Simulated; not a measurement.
# LuPb2: the cost of one run

Method: DFT PBE, scalar-relativistic, plane waves, PAW.

1 further run of the same task is left out (it didn't finish).

### Step 1. The system as given

It takes space group P6/mmm (No. 191, hexagonal). Conventional cell: a = 4.375 Å, b = 4.375 Å, c = 4.736 Å, α = 90.00°, β = 90.00°, γ = 120.00°. Around Lu (site symmetry 6/mmm) lie 12 Pb at 3.46 Å. Around Pb (site symmetry -6m2) lie 3 Pb at 2.53 Å.

As a file:

```
Lu Pb
1.0
     4.37509    0.00000    0.00000
    -2.18754    3.78894    0.00000
     0.00000    0.00000    4.73580
Lu Pb
1 2
Cartesian
  0.0000 0.0000 0.0000
  0.0000 2.5260 2.3679
  2.1875 1.2630 2.3679
```

Recipe of the guess: species swapped into a database cell of TmSi2 (P6/mmm, No. 191), with Lu on the Tm sites and Pb on the Si sites. The dimensions are guesses.

### Step 2. Probe: one point on a coarse mesh

Contents of input.yaml:

```yaml
crystal:
  lattice:
    - [4.37508611, 0.0, 0.0]
    - [-2.18754305, 3.78893571, 0.0]
    - [0.0, 0.0, 4.73579814]
  atoms:
    - { symbol: Lu, position: [0.0, 0.0, 0.0] }
    - { symbol: Pb, position: [0.33333333, 0.66666667, 0.5] }
    - { symbol: Pb, position: [0.66666667, 0.33333333, 0.5] }
basis:
  ecutwfc: 420
kpoints:
  mp_grid: { grid: [6, 6, 4] }
hamiltonian:
  xc: pbe
scf:
  occupations: { method: gaussian, width: 0.1 }
  lower_state_search: "off"
output:
  forces: true
  stress: true
  eigenvalues: true
```

Launch:

```
dft run input.yaml --threads 1 --pin off --max-ram 2048MiB --backend cpu --events-out ev --progress --plain --runs-dir out
```

What time and memory should one allow on 1 thread of Intel Xeon 6975P-C (Granite Rapids), shared host?

About 1.7 s, with a peak of 0.42 GiB.
